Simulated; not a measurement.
# Ga2AsN: how the settings move a single-point run, part 2 of 2

Question: which choices in the input matter for Ga2AsN? The cell is built on a prototype (ordering on wurtzite) and needn't be the phase found in nature.

Reference level DFT, PBEsol, plane waves, PAW.

## 6. Changed: ecutrho_ratio 12

Contents of input.yaml:

```yaml
crystal:
  lattice:
    - [3.5830262609, 0.0, 0.0]
    - [-1.7915131304, 3.1029917644, 0.0]
    - [0.0, 0.0, 6.0045419992]
  atoms:
    - { symbol: "N", position: [0.6666666667, 0.3333333333, -0.0015673631] }
    - { symbol: As, position: [0.3333333333, 0.6666666667, 0.4933170938] }
    - { symbol: Ga, position: [0.6666666667, 0.3333333333, 0.6736064419] }
    - { symbol: Ga, position: [0.3333333333, 0.6666666667, 0.0846438272] }
kpoints:
  mp_grid: { grid: [6, 6, 4] }
hamiltonian:
  xc: pbesol
scf:
  occupations: { method: fermi_dirac, width: 0.02 }
  n_extra_bands: 5
  max_iter: 76
output:
  forces: true
  stress: true
  eigenvalues: true
basis:
  ecutrho_ratio: 12
```

The run is started by

```bash
$ dft run input.yaml --threads 4 --pin off --max-ram 3686MiB --backend cpu --events-out ev --progress --plain --runs-dir out
```

Standard output, cut to the lines that bear on the results:

```text
Warning: RAYON_NUM_THREADS=4 ignored (pool sized by the plan → 4); use --threads N
scf.n_extra_bands = 5 over 23 filled bands (N_el = 46.0): the run solves 28 bands
[...]
Pseudopotentials: kind: paw
Pseudopotential: N, paw, valence charge 5, recommended cutoff 420 eV (normal), N.paw
Pseudopotential: As, paw, valence charge 15, recommended cutoff 420 eV (normal), As.paw
Pseudopotential: Ga, paw, valence charge 13, recommended cutoff 420 eV (normal), Ga.paw
Functional definition: PBEsol
[...]
Crystal: 4 atoms, lattice volume = 66.759 Å³
Basis set: ecut = 420 eV, 1287 PW (Γ), exchange–correlation on 90×90×144 points (8 copies of the dense FFT grid, shifted against one another)
Bands: 28, of which v1, the nominal top of the filled ones, is band 23 counted from 1 (22 counted from 0)
Symmetry: 6 space group operations
Space group: P3m1 (ITA 156), of the structure as read, at distance tolerance 4.1e-5 Å
[...]
SCF iter   1: F=—  HF=-12678.277790 eV  |F-HF|=—  |Δ(HF+E_count)|=         —  Δρ=1.03e-2  dr2=8.67e-2  ethr=1.77e-3  ⟨swp⟩=6.0  Hψ=2888  notcnv=0
[...]
SCF iter   7: F=-12678.258175 eV  HF=-12678.258175 eV  |F-HF|=1.78e-8  |Δ(HF+E_count)|=   2.91e-8  Δρ=6.52e-6  dr2=1.90e-8  ethr=2.17e-10  ⟨swp⟩=4.8  Hψ=2587  notcnv=0
[...]
SCF converged after 7 iterations
Free energy (F): -12678.258175 eV
[...]
E sigma→0 (E₀):  -12678.257703 eV
Entropy (-TS):   -0.000943 eV (-0.236 meV/atom)
Fermi energy:    9.625337 eV
[...]
--- Forces (eV/Å), atoms counted from 1 ---
  atom   1  N      0.00000000     0.00000000     0.07519163
  atom   2  As    -0.00000000    -0.00000000    -0.10496954
  atom   3  Ga     0.00000000     0.00000000     0.18030918
  atom   4  Ga    -0.00000000    -0.00000000    -0.15053192
[...]
--- Stress (GPa, compression-positive) ---
       -0.526281      -0.000000      -0.000000
       -0.000000      -0.526281       0.000000
       -0.000000       0.000000       0.330988
  P = ⅓ Tr σ = -0.2405 GPa (-2.405 kbar)
--- Band table (eV; the first three rows and the last of 24) ---
[... band rows left out ...]
[...]
```

Wall time 3.1 s (4 threads of Arm Neoverse N1, shared host); peak memory 0.46 GiB.

Changing the numerical grids leaves the energy as it was (0.0 meV/atom).

## 7. Variant: mixing.ndim 2

Contents of input.yaml:

```yaml
crystal:
  lattice:
    - [3.5830262609, 0.0, 0.0]
    - [-1.7915131304, 3.1029917644, 0.0]
    - [0.0, 0.0, 6.0045419992]
  atoms:
    - { symbol: "N", position: [0.6666666667, 0.3333333333, -0.0015673631] }
    - { symbol: As, position: [0.3333333333, 0.6666666667, 0.4933170938] }
    - { symbol: Ga, position: [0.6666666667, 0.3333333333, 0.6736064419] }
    - { symbol: Ga, position: [0.3333333333, 0.6666666667, 0.0846438272] }
kpoints:
  mp_grid: { grid: [6, 6, 4] }
hamiltonian:
  xc: pbesol
scf:
  occupations: { method: fermi_dirac, width: 0.02 }
  n_extra_bands: 5
  mixing: { ndim: 2 }
  max_iter: 64
output:
  forces: true
  stress: true
  eigenvalues: true
```

The run is started by

```bash
$ dft run input.yaml --threads 4 --pin off --max-ram 3686MiB --backend cpu --events-out ev --progress --plain --runs-dir out
```

Standard output, cut to the lines that bear on the results:

```text
Warning: RAYON_NUM_THREADS=4 ignored (pool sized by the plan → 4); use --threads N
scf.n_extra_bands = 5 over 23 filled bands (N_el = 46.0): the run solves 28 bands
[...]
Pseudopotentials: kind: paw
Pseudopotential: N, paw, valence charge 5, recommended cutoff 420 eV (normal), N.paw
Pseudopotential: As, paw, valence charge 15, recommended cutoff 420 eV (normal), As.paw
Pseudopotential: Ga, paw, valence charge 13, recommended cutoff 420 eV (normal), Ga.paw
Functional definition: PBEsol
[...]
Crystal: 4 atoms, lattice volume = 66.759 Å³
Basis set: ecut = 420 eV, 1287 PW (Γ), exchange–correlation on 48×48×90 points (8 copies of the dense FFT grid, shifted against one another)
Bands: 28, of which v1, the nominal top of the filled ones, is band 23 counted from 1 (22 counted from 0)
Symmetry: 6 space group operations
Space group: P3m1 (ITA 156), of the structure as read, at distance tolerance 4.1e-5 Å
[...]
SCF iter   1: F=—  HF=-12678.277682 eV  |F-HF|=—  |Δ(HF+E_count)|=         —  Δρ=1.03e-2  dr2=8.67e-2  ethr=1.77e-3  ⟨swp⟩=6.0  Hψ=2864  notcnv=0
[...]
SCF iter   8: F=-12678.258185 eV  HF=-12678.258185 eV  |F-HF|=1.13e-8  |Δ(HF+E_count)|=   6.35e-8  Δρ=6.32e-6  dr2=1.89e-8  ethr=2.17e-10  ⟨swp⟩=5.4  Hψ=2739  notcnv=0
[...]
SCF converged after 8 iterations
Free energy (F): -12678.258185 eV
[...]
E sigma→0 (E₀):  -12678.257714 eV
Entropy (-TS):   -0.000943 eV (-0.236 meV/atom)
Fermi energy:    9.625366 eV
[...]
--- Forces (eV/Å), atoms counted from 1 ---
  atom   1  N     -0.00000000     0.00000000     0.07519639
  atom   2  As    -0.00000000    -0.00000000    -0.10498637
  atom   3  Ga     0.00000000     0.00000000     0.18029731
  atom   4  Ga     0.00000000    -0.00000000    -0.15052823
[...]
--- Stress (GPa, compression-positive) ---
       -0.526256      -0.000000      -0.000000
       -0.000000      -0.526256       0.000000
       -0.000000       0.000000       0.330985
  P = ⅓ Tr σ = -0.2405 GPa (-2.405 kbar)
--- Band table (eV; the first three rows and the last of 24) ---
[... band rows left out ...]
[...]
```

It took 2.9 s on 4 threads of Arm Neoverse N1, shared host; peak memory 0.35 GiB.

The changed mixing doesn't alter the result here (within 0.5 meV/atom). Cost: 8 SCF cycles against 7.

## 8. Variant: accuracy high

Contents of input.yaml:

```yaml
crystal:
  lattice:
    - [3.5830262609, 0.0, 0.0]
    - [-1.7915131304, 3.1029917644, 0.0]
    - [0.0, 0.0, 6.0045419992]
  atoms:
    - { symbol: "N", position: [0.6666666667, 0.3333333333, -0.0015673631] }
    - { symbol: As, position: [0.3333333333, 0.6666666667, 0.4933170938] }
    - { symbol: Ga, position: [0.6666666667, 0.3333333333, 0.6736064419] }
    - { symbol: Ga, position: [0.3333333333, 0.6666666667, 0.0846438272] }
kpoints:
  mp_grid: { grid: [6, 6, 4] }
hamiltonian:
  xc: pbesol
scf:
  occupations: { method: fermi_dirac, width: 0.02 }
  n_extra_bands: 5
output:
  forces: true
  stress: true
  eigenvalues: true
accuracy: high
```

The run is started by

```bash
$ dft run input.yaml --threads 4 --pin off --max-ram 3686MiB --backend cpu --events-out ev --progress --plain --runs-dir out
```

Standard output, cut to the lines that bear on the results:

```text
Warning: RAYON_NUM_THREADS=4 ignored (pool sized by the plan → 4); use --threads N
scf.n_extra_bands = 5 over 23 filled bands (N_el = 46.0): the run solves 28 bands
[...]
Pseudopotentials: kind: paw
Pseudopotential: N, paw, valence charge 5, recommended cutoff 420 eV (normal), N.paw
Pseudopotential: As, paw, valence charge 15, recommended cutoff 420 eV (normal), As.paw
Pseudopotential: Ga, paw, valence charge 13, recommended cutoff 420 eV (normal), Ga.paw
Functional definition: PBEsol
[...]
Crystal: 4 atoms, lattice volume = 66.759 Å³
Basis set: ecut = 420 eV, 1287 PW (Γ), exchange–correlation on 54×54×96 points (8 copies of the dense FFT grid, shifted against one another)
Bands: 28, of which v1, the nominal top of the filled ones, is band 23 counted from 1 (22 counted from 0)
Symmetry: 6 space group operations
Space group: P3m1 (ITA 156), of the structure as read, at distance tolerance 4.1e-5 Å
[...]
SCF iter   1: F=—  HF=-12678.277795 eV  |F-HF|=—  |Δ(HF+E_count)|=         —  Δρ=1.03e-2  dr2=8.67e-2  ethr=1.77e-3  ⟨swp⟩=6.0  Hψ=2888  notcnv=0
[...]
SCF iter  10: F=-12678.258185 eV  HF=-12678.258185 eV  |F-HF|=3.64e-12  |Δ(HF+E_count)|=  6.37e-11  Δρ=1.79e-7  dr2=1.29e-11  ethr=1.00e-12  ⟨swp⟩=4.5  Hψ=2451  notcnv=0
[...]
SCF converged after 10 iterations
Free energy (F): -12678.258185 eV
[...]
E sigma→0 (E₀):  -12678.257713 eV
Entropy (-TS):   -0.000943 eV (-0.236 meV/atom)
Fermi energy:    9.625342 eV
[...]
--- Forces (eV/Å), atoms counted from 1 ---
  atom   1  N      0.00000000     0.00000000     0.07518875
  atom   2  As    -0.00000000    -0.00000000    -0.10498645
  atom   3  Ga    -0.00000000     0.00000000     0.18032872
  atom   4  Ga     0.00000000    -0.00000000    -0.15053278
[...]
--- Stress (GPa, compression-positive) ---
       -0.526227      -0.000000      -0.000000
       -0.000000      -0.526227       0.000000
       -0.000000       0.000000       0.331017
  P = ⅓ Tr σ = -0.2405 GPa (-2.405 kbar)
--- Band table (eV; the first three rows and the last of 24) ---
[... band rows left out ...]
[...]
```

Run time: 3.4 s. Hardware: 4 threads of Arm Neoverse N1, shared host; peak memory 0.36 GiB.

The changed input (accuracy level) leaves the energy the same to the digits printed.

## 9. Side by side

This closing draws on all 2 parts.

```tsv
run	ending	energy change	pressure (GPa)	gap (eV)	force (eV/Å)	cycles	time
reference	converged	0	-0.2	0.00	0.18	7	2.8 s
1: mp_grid.grid [4, 4, 4]	converged	+30.0 meV/atom	0.2	0.00	0.20	8	1.8 s
2: xc_grid 3	converged	0.0 meV/atom	-0.2	0.00	0.18	7	2.8 s
3: ecutwfc 250	converged	+1.03 eV/atom	1.3	0.00	0.42	8	1.6 s
4: ecutrho_ratio 12	converged	0.0 meV/atom	-0.2	0.00	0.18	7	3.1 s
5: mixing.ndim 2	converged	0.0 meV/atom	-0.2	0.00	0.18	8	2.9 s
6: accuracy high	converged	0.0 meV/atom	-0.2	0.00	0.18	10	3.4 s
```

Residual by cycle in the longest SCF loop of each run; runs are numbered as in the table. The quantity is the density residual dr2, in eV.

```tsv
cycle	reference	run 1	run 2	run 3	run 4	run 5	run 6
1	0.0867	0.0856	0.0867	0.365	0.0867	0.0867	0.0867
2	0.0227	0.206	0.0227	0.458	0.0233	0.0227	0.0236
3	0.00179	8.4e-4	0.00179	0.0474	0.00188	0.00179	0.00197
4	6.9e-5	5.8e-5	6.9e-5	0.0105	6.9e-5	1.8e-4	6.7e-5
5	1.0e-6	5.1e-6	1.0e-6	4.2e-4	1.1e-6	5.3e-6	1.1e-6
6	2.5e-7	9.8e-7	2.5e-7	9.8e-6	2.4e-7	3.9e-7	2.5e-7
7	2.1e-8	1.2e-7	2.1e-8	7.2e-7	1.9e-8	1.1e-7	1.9e-8
8	-	2.3e-8	-	2.2e-8	-	1.9e-8	1.4e-9
9	-	-	-	-	-	-	1.5e-10
10	-	-	-	-	-	-	1.3e-11
```

What this shows: Of the converged runs whose energies compare with the reference's, «ecutwfc 250» moves the energy most (+1.03 eV/atom). Semilocal functionals close small gaps, so the missing gap need not be the real solid's. Run 3 ran under the cutoff that the potentials recommend, as the log warns, so basis error is mixed into its values, and swamps them where the cutoff is far short. Of the variants the dearest is «accuracy high» (3.4 s), the cheapest «ecutwfc 250» (1.6 s), on a shared host.
